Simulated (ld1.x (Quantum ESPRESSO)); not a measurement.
**Pseudopotential generation for chlorine: RRKJ, PBEsol**

Aim: build the potential from the settings below, then test how well it stands in for the atom: other configurations, scattering, ghost states and the plane-wave cutoff that it needs.

Method: ld1.x (Quantum ESPRESSO) 7.5, PBEsol, scalar-relativistic.

## Step 1: The design

The settings as typed:

| Item | Value |
| --- | --- |
| element | chlorine (Cl, Z = 17) |
| type | norm-conserving RRKJ (Kleinman–Bylander form) |
| frozen core | [Ne] |
| valence charge | 7 |
| reference configuration | 3s2 3p4.5 (charge +0.5) |
| partial waves | 3s (bound): rc 1.10 bohr; 3d channel at 0.1 Ry: rc 0.95 bohr; 3p (bound): rc 1.00 bohr |
| local potential | the p channel |
| core correction | not asked for |

An earlier all-electron run gives the scale for the radii.

All-electron outer shells of the reference configuration (PBEsol, scalar-relativistic, ld1.x):

| shell | level (eV) | outermost node (bohr) | outermost maximum (bohr) |
| --- | --- | --- | --- |
| 2p | -197.53 | – | 0.30 |
| 3s | -26.11 | 0.55 | 1.27 |
| 3p | -13.77 | 0.53 | 1.41 |
| 3d | -0.56 | – | 5.43 |

## Step 2: Generating the potential

Input file Cl.in:

```
 &input
   title='Cl', zed=17., rel=1, dft='PBESOL', iswitch=3,
   config='[Ne] 3s2 3p4.5 3d-2',
   nld=3, rlderiv=1.20, eminld=-4.0, emaxld=5.0, deld=0.02
 /
 &inputp
   pseudotype=2, tm=.false., rho0=0.005, lloc=1,
   nlcc=.false.,
   file_pseudopw='Cl.UPF', file_wfcaegen='ae.wfc', file_wfcncgen='nc.wfc', file_beta='beta', file_chi='chi'
 /
3
3S  1  0   2.00   0.00  1.10  1.10  0.0
3D  3  2  -2.00   0.10  0.95  0.95  0.0
3P  2  1   4.50   0.00  1.00  1.00  0.0
 &test
   configts(1)='3s2 3p4.5'
 /
```

On the command line:

```console
$ ld1.x < Cl.in > Cl.out
```

Output in Cl.out (without the banner and most projector matrices):

```text
     Program LD1 v.7.5
     --------------------------- All-electron run ----------------------------

     Cl
     scalar relativistic calculation

     atomic number is 17.00
     dft =PBESOL   lsd =0 sic =0 latt =0  beta=0.20 tr2=1.0E-14
     Exchange-correlation= PBESOL
                           (   1   4  10   8   0   0   0)
     mesh =1157 r(mesh) = 101.16842 a.u. xmin = -7.00 dx = 0.01250
     1 Ry =  13.60569312 eV, c = 137.03599908

     n l     nl                  e(Ry)          e(Ha)          e(eV)
     1 0     1S 1( 2.00)      -202.3439      -101.1720     -2753.0294
     2 0     2S 1( 2.00)       -18.9841        -9.4921      -258.2918
     2 1     2P 1( 6.00)       -14.5184        -7.2592      -197.5331
     3 0     3S 1( 2.00)        -1.9191        -0.9595       -26.1106
     3 1     3P 1( 4.50)        -1.0120        -0.5060       -13.7696

     final scf error:  8.9E-15 reached in  18 iterations

     Etot =    -921.073510 Ry,    -460.536755 Ha,  -12531.843527 eV

     Ekin =     925.078209 Ry,     462.539105 Ha,   12586.330229 eV
     Encl =   -2191.313533 Ry,   -1095.656767 Ha,  -29814.339471 eV
     Eh   =     399.536462 Ry,     199.768231 Ha,    5435.970500 eV
     Exc  =     -54.374649 Ry,     -27.187324 Ha,    -739.804785 eV

     normalization and overlap integrals

     s(1S/1S) =  1.000000  <r> =   0.0911  <r2> =    0.0112  r(max) =   0.0596
     s(2S/2S) =  1.000000  <r> =   0.4447  <r2> =    0.2350  r(max) =   0.3603
     s(2P/2P) =  1.000000  <r> =   0.4072  <r2> =    0.2066  r(max) =   0.3025
     s(3S/3S) =  1.000000  <r> =   1.5142  <r2> =    2.6597  r(max) =   1.2735
     s(3P/3P) =  1.000000  <r> =   1.7685  <r2> =    3.7259  r(max) =   1.4075

     ------------------------ End of All-electron run ------------------------

     --------------------- Generating NC pseudopotential ---------------------

      Generating local pot.: lloc=1, matching radius rcloc =   1.0000

      Wfc   3S  rcut= 1.096  Estimated cut-off energy=       34.84 Ry
      Using 4 Bessel functions for this wfc, rho(0) = 0.005
      This function has    0 nodes for 0 < r <    1.096

      Wfc   3D  rcut= 0.943  Estimated cut-off energy=      253.20 Ry
      This function has    0 nodes for 0 < r <    0.943

     ------------------- End of pseudopotential generation -------------------

     [... the all-electron block is printed once more ...]


     Computing logarithmic derivative in   1.20389
     Message from routine run_pseudo:
     Warning: convergence not achieved
     Computing logarithmic derivative in   1.20389
     Computing the partial wave expansion
     R is outside the sphere for l=    0 j= 0.00
       no projector for channel:   1
     R is outside the sphere for l=    2 j= 0.00

     ---------------------- Testing the pseudopotential ----------------------

     Cl
     scalar relativistic calculation

     atomic number is 17.00   valence charge is  7.00
     dft =PBESOL   lsd =0 sic =0 latt =0  beta=0.20 tr2=1.0E-14
     mesh =1157 r(mesh) = 101.16842 xmin = -7.00 dx = 0.01250

     n l     nl             e AE (Ry)        e PS (Ry)    De AE-PS (Ry)
     1 0     3S   1( 2.00)       -1.91910       -1.91911        0.00002
     2 1     3P   1( 4.50)       -1.01205       -1.01201       -0.00004

     eps = 8.5E-13  iter =201

     Etot =    -921.073510 Ry,    -460.536755 Ha,  -12531.843527 eV
     Etotps =   -29.404534 Ry,     -14.702267 Ha,    -400.069066 eV

     Ekin =      11.195972 Ry,       5.597986 Ha,     152.328956 eV
     Encl =     -58.578094 Ry,     -29.289047 Ha,    -796.995567 eV
     Ehrt =      22.571586 Ry,      11.285793 Ha,     307.102073 eV
     Ecxc =      -5.162687 Ry,      -2.581343 Ha,     -70.241934 eV
     Epseu=       0.568689 Ry,       0.284344 Ha,       7.737406 eV

     ---------------------- End of pseudopotential test ----------------------
```

It took 6 s on 1 thread of Neoverse-V1, shared host. (Generation and the later configuration tests together.)

All-electron and pseudo partial waves u(r) = r·R(r), from the program's wave files:

```
r (bohr)    3s AE   3s PS    3p AE   3p PS
   0.055   0.2334  0.0102  -0.0879  0.0089
   0.110   0.0480  0.0228  -0.2244  0.0342
   0.165  -0.1879  0.0401  -0.3249  0.0722
   0.220  -0.3567  0.0634  -0.3706  0.1172
   0.275  -0.4351  0.0934  -0.3657  0.1632
   0.330  -0.4337  0.1300  -0.3214  0.2047
   0.385  -0.3723  0.1724  -0.2496  0.2388
   0.440  -0.2711  0.2196  -0.1605  0.2652
   0.495  -0.1466  0.2707  -0.0623  0.2861
   0.550  -0.0119  0.3248   0.0389  0.3051
   0.605   0.1237  0.3813   0.1387  0.3262
   0.660   0.2538  0.4398   0.2340  0.3533
   0.715   0.3741  0.4999   0.3229  0.3889
   0.770   0.4823  0.5607   0.4042  0.4340
   0.825   0.5772  0.6213   0.4774  0.4872
   0.880   0.6584  0.6799   0.5422  0.5440
   0.935   0.7263  0.7347   0.5988  0.5988
   0.990   0.7812  0.7834   0.6471  0.6471
   1.045   0.8240  0.8242   0.6876  0.6876
   1.100   0.8556  0.8556   0.7207  0.7207
   1.155   0.8771  0.8771   0.7469  0.7469
   1.210   0.8897  0.8897   0.7669  0.7669
   1.265   0.8945  0.8945   0.7812  0.7812
   1.320   0.8925  0.8925   0.7904  0.7904
   1.375   0.8846  0.8846   0.7950  0.7950
   1.430   0.8719  0.8719   0.7955  0.7955
```

## Step 3: Testing the new file in other configurations

Input file Cl.test.in:

```
 &input
   title='Cl', zed=17., rel=1, dft='PBESOL', iswitch=2,
   config='[Ne] 3s2 3p4.5 3d-2'
 /
 &test
   file_pseudo='Cl.UPF', nconf=8,
   configts(1)='3s2 3p4.5',
   configts(2)='3s2 3p5',
   configts(3)='3s2 3p4',
   configts(4)='3s2 3p3',
   configts(5)='3s2 3p2',
   configts(6)='3s2 3p5.3',
   configts(7)='3s1 3p6',
   configts(8)='3s1 3p5'
 /
```

On the command line:

```console
$ ld1.x < Cl.test.in > Cl.test.out
```

Cl.test.out, the pseudopotential blocks, each with the warnings that came before it:

```text
     Warning: convergence not achieved
     ---------------------- Testing the pseudopotential ----------------------

     Cl
     scalar relativistic calculation

     atomic number is 17.00   valence charge is  7.00
     dft =PBESOL   lsd =0 sic =0 latt =0  beta=0.20 tr2=1.0E-14
     mesh =1157 r(mesh) = 101.16842 xmin = -7.00 dx = 0.01250

     n l     nl             e AE (Ry)        e PS (Ry)    De AE-PS (Ry)
     1 0     3S   1( 2.00)       -1.91910       -1.91911        0.00002
     2 1     3P   1( 4.50)       -1.01205       -1.01201       -0.00004

     eps = 3.0E-13  iter =201

     Etot =    -921.073510 Ry,    -460.536755 Ha,  -12531.843527 eV
     Etotps =   -29.404534 Ry,     -14.702267 Ha,    -400.069066 eV

     Ekin =      11.195972 Ry,       5.597986 Ha,     152.328956 eV
     Encl =     -58.578094 Ry,     -29.289047 Ha,    -796.995567 eV
     Ehrt =      22.571586 Ry,      11.285793 Ha,     307.102073 eV
     Ecxc =      -5.162687 Ry,      -2.581343 Ha,     -70.241934 eV
     Epseu=       0.568689 Ry,       0.284344 Ha,       7.737406 eV

     ---------------------- End of pseudopotential test ----------------------

     ---------------------- Testing the pseudopotential ----------------------

     Cl
     [...]
     n l     nl             e AE (Ry)        e PS (Ry)    De AE-PS (Ry)
     1 0     3S   1( 2.00)       -1.51541       -1.51586        0.00045
     2 1     3P   1( 5.00)       -0.62925       -0.62951        0.00025

     eps = 9.5E-15  iter =129

     Etot =    -921.482478 Ry,    -460.741239 Ha,  -12537.407812 eV
     Etotps =   -29.813599 Ry,     -14.906800 Ha,    -405.634685 eV
     dEtot_ae =      -0.408967 Ry
     dEtot_ps =      -0.409065 Ry,   Delta E=       0.000098 Ry

     [...]
     ---------------------- End of pseudopotential test ----------------------

     Warning: convergence not achieved
     ---------------------- Testing the pseudopotential ----------------------

     Cl
     [...]
     n l     nl             e AE (Ry)        e PS (Ry)    De AE-PS (Ry)
     1 0     3S   1( 2.00)       -2.35258       -2.35183       -0.00075
     2 1     3P   1( 4.00)       -1.42444       -1.42382       -0.00062

     eps = 2.0E-13  iter =201

     Etot =    -920.465589 Ry,    -460.232794 Ha,  -12523.572332 eV
     Etotps =   -28.796712 Ry,     -14.398356 Ha,    -391.799222 eV
     dEtot_ae =       0.607922 Ry
     dEtot_ps =       0.607822 Ry,   Delta E=       0.000099 Ry

     [...]
     ---------------------- End of pseudopotential test ----------------------

     Warning: convergence not achieved
     ---------------------- Testing the pseudopotential ----------------------

     Cl
     [...]
     n l     nl             e AE (Ry)        e PS (Ry)    De AE-PS (Ry)
     1 0     3S   1( 2.00)       -3.29449       -3.29101       -0.00348
     2 1     3P   1( 3.00)       -2.32496       -2.32214       -0.00282

     eps = 2.6E-12  iter =201

     Etot =    -918.598883 Ry,    -459.299442 Ha,  -12498.174506 eV
     Etotps =   -26.931458 Ry,     -13.465729 Ha,    -366.421153 eV
     dEtot_ae =       2.474627 Ry
     dEtot_ps =       2.473076 Ry,   Delta E=       0.001551 Ry

     [...]
     ---------------------- End of pseudopotential test ----------------------

     Warning: convergence not achieved
     ---------------------- Testing the pseudopotential ----------------------

     Cl
     [...]
     n l     nl             e AE (Ry)        e PS (Ry)    De AE-PS (Ry)
     1 0     3S   1( 2.00)       -4.32060       -4.31262       -0.00798  !
     2 1     3P   1( 2.00)       -3.31202       -3.30543       -0.00659  !

     eps = 2.3E-12  iter =201

     Etot =    -915.787193 Ry,    -457.893597 Ha,  -12459.919519 eV
     Etotps =   -24.124144 Ry,     -12.062072 Ha,    -328.225703 eV
     dEtot_ae =       5.286317 Ry
     dEtot_ps =       5.280390 Ry,   Delta E=       0.005927 Ry

     [...]
     ---------------------- End of pseudopotential test ----------------------

     Warning: convergence not achieved
     ---------------------- Testing the pseudopotential ----------------------

     Cl
     [...]
     n l     nl             e AE (Ry)        e PS (Ry)    De AE-PS (Ry)
     1 0     3S   1( 2.00)       -1.28992       -1.29049        0.00058
     2 1     3P   1( 5.30)       -0.41595       -0.41627        0.00032

     eps = 8.0E-13  iter =201

     Etot =    -921.638910 Ry,    -460.819455 Ha,  -12539.536175 eV
     Etotps =   -29.970135 Ry,     -14.985067 Ha,    -407.764455 eV
     dEtot_ae =      -0.565399 Ry
     dEtot_ps =      -0.565601 Ry,   Delta E=       0.000201 Ry

     [...]
     ---------------------- End of pseudopotential test ----------------------

     Warning: convergence not achieved
     ---------------------- Testing the pseudopotential ----------------------

     Cl
     [...]
     n l     nl             e AE (Ry)        e PS (Ry)    De AE-PS (Ry)
     1 0     3S   1( 1.00)       -1.56365       -1.56306       -0.00059
     2 1     3P   1( 6.00)       -0.66919       -0.66918       -0.00001

     eps = 2.1E-13  iter =201

     Etot =    -920.592127 Ry,    -460.296064 Ha,  -12525.293977 eV
     Etotps =   -28.923408 Ry,     -14.461704 Ha,    -393.523007 eV
     dEtot_ae =       0.481383 Ry
     dEtot_ps =       0.481126 Ry,   Delta E=       0.000257 Ry

     [...]
     ---------------------- End of pseudopotential test ----------------------

     Warning: convergence not achieved
     ---------------------- Testing the pseudopotential ----------------------

     Cl
     [...]
     n l     nl             e AE (Ry)        e PS (Ry)    De AE-PS (Ry)
     1 0     3S   1( 1.00)       -2.39960       -2.39750       -0.00210
     2 1     3P   1( 5.00)       -1.46547       -1.46437       -0.00110

     eps = 1.9E-13  iter =201

     Etot =    -919.534429 Ry,    -459.767215 Ha,  -12510.903260 eV
     Etotps =   -27.866089 Ry,     -13.933045 Ha,    -379.137459 eV
     dEtot_ae =       1.539081 Ry
     dEtot_ps =       1.538445 Ry,   Delta E=       0.000637 Ry

     [...]
     ---------------------- End of pseudopotential test ----------------------
```

The tests as a table, with energies relative to 3s2 3p4.5. A star marks tests that logged a warning. The frozen-core shift comes from a second all-electron run, not shown, with the core orbitals held at their reference shape; it is that run's ΔE less the relaxed one.

| valence configuration | charge | ΔE all-electron (eV) | error AE − PS (meV) | frozen-core shift (meV) |
| --- | --- | --- | --- | --- |
| 3s2 3p5 | 0 | -5.564 | +1.3 | 0.0 |
| 3s2 3p4 * | +1 | 8.271 | +1.3 | +0.6 |
| 3s2 3p3 * | +2 | 33.669 | +21 | +6.9 |
| 3s2 3p2 * | +3 | 71.924 | +81 | +30 |
| 3s2 3p5.3 * | -0.3 | -7.693 | +2.7 | 0.0 |
| 3s1 3p6 * | 0 | 6.550 | +3.5 | 0.0 |
| 3s1 3p5 * | +1 | 20.940 | +8.7 | +1.1 |

## Step 4: Scattering by logarithmic derivatives

Taken from the files of the generation run. The phase is arctan(r·u′/u) with u = r·R, unwrapped, with energies in Ry. A pole is an energy at which the radial function vanishes at the test radius. The pseudo phase is shifted by a multiple of π to meet the all-electron one at the reference energy. Levels narrower than the energy grid can be missing from the poles. The last column is the largest difference on the grid between −1 and +1 Ry.

```tsv
channel	radius (bohr)	reference (Ry)	poles AE	poles PS	window around the reference with phases within 0.05 rad (Ry)	largest difference near zero (rad)
s	1.20	-1.92	none	none	below 2.7	0.033
p	1.20	-1.01	none	none	below 1.3	0.034
d	1.20	0.10	none	none	the whole range	0.001
```

Phases (rad) along the scan:

```
E (Ry)    p AE    p PS    s AE    s PS
 -4.00   1.035   1.024   0.845   0.837
 -3.52   0.989   0.980   0.756   0.750
 -3.04   0.933   0.925   0.644   0.640
 -2.56   0.864   0.858   0.501   0.499
 -2.08   0.777   0.774   0.321   0.321
 -1.60   0.666   0.665   0.105   0.105
 -1.12   0.524   0.524  -0.135  -0.140
 -0.64   0.344   0.343  -0.376  -0.388
 -0.16   0.122   0.116  -0.592  -0.612
  0.32  -0.128  -0.146  -0.771  -0.798
  0.80  -0.379  -0.413  -0.914  -0.947
  1.28  -0.604  -0.652  -1.026  -1.065
  1.76  -0.789  -0.848  -1.115  -1.158
  2.24  -0.935  -1.001  -1.187  -1.233
  2.72  -1.048  -1.120  -1.244  -1.295
  3.20  -1.137  -1.214  -1.292  -1.346
  3.68  -1.209  -1.289  -1.333  -1.391
  4.16  -1.266  -1.351  -1.367  -1.429
  4.64  -1.314  -1.404  -1.396  -1.464
```

## Step 5: Cutoff and ghost test in a Bessel basis

This step uses the generator's waves and projectors in a separate script. Basis: spherical Bessel functions vanishing at 20 bohr, q² up to the cutoff; potential fixed at the reference.

All-electron valence levels (Ry): 3s -1.9191, 3p -1.0120. The lowest levels of each channel (Ry) by cutoff; the last column sums, over occupied levels, occupation times the distance from the level at 400 Ry. A positive value at high cutoff is not a bound level.

| cutoff (Ry) | s #1 | d #1 | p #1 | f #1 | Σ f·Δε (mRy) |
| --- | --- | --- | --- | --- | --- |
| 8 | -1.6896 | -0.0272 | -0.8961 | 0.0412 | 980.6 |
| 18 | -1.8734 | -0.0310 | -0.9313 | 0.0412 | 454.4 |
| 30 | -1.9150 | -0.0331 | -0.9346 | 0.0412 | 356.5 |
| 50 | -1.9169 | -0.0358 | -0.9401 | 0.0412 | 327.7 |
| 70 | -1.9171 | -0.0371 | -0.9674 | 0.0412 | 204.5 |
| 110 | -1.9186 | -0.0379 | -1.0089 | 0.0412 | 14.9 |
| 120 | -1.9189 | -0.0379 | -1.0107 | 0.0412 | 6.1 |
| 160 | -1.9191 | -0.0379 | -1.0115 | 0.0412 | 2.3 |
| 200 | -1.9191 | -0.0379 | -1.0118 | 0.0412 | 0.8 |
| 260 | -1.9192 | -0.0379 | -1.0118 | 0.0412 | 0.5 |
| 400 | -1.9192 | -0.0379 | -1.0120 | 0.0412 | 0.0 |

The sum stays within 10 mRy from 120 Ry and within 1 mRy from 200 Ry. The sum leaves out empty levels, which can need more. Ghost test: no level below the all-electron spectrum of its channel (s, d, p, f tested).

## Step 6: What came out

| quantity | value |
| --- | --- |
| cutoffs for 10 and 1 mRy, occupied levels | 120 Ry and 200 Ry |
| bound ghosts | none found |
| largest test error (AE − PS) | +81 meV, for 3s2 3p2 (one of 7 tests with a warning) |
| largest phase difference near zero energy, channels read | 0.034 rad |

**Reading.** By total energies transferability is fair: the largest error is 81 meV on 71.9 eV, for 3s2 3p2. That test lies far up in energy; among those under 40 eV, nearer to bonding, the largest error is 21 meV. It counts as hard, with 120 Ry needed at the looser tolerance. The slowest occupied level is 3p: taken alone it needs 140 Ry to come within 1 mRy, against 110 Ry for 3s. The Bessel-basis test finds no level below the valence levels. Near zero energy the largest phase difference among the channels read is 0.03 rad, in the p channel. All of this concerns the isolated atom, not yet a solid.
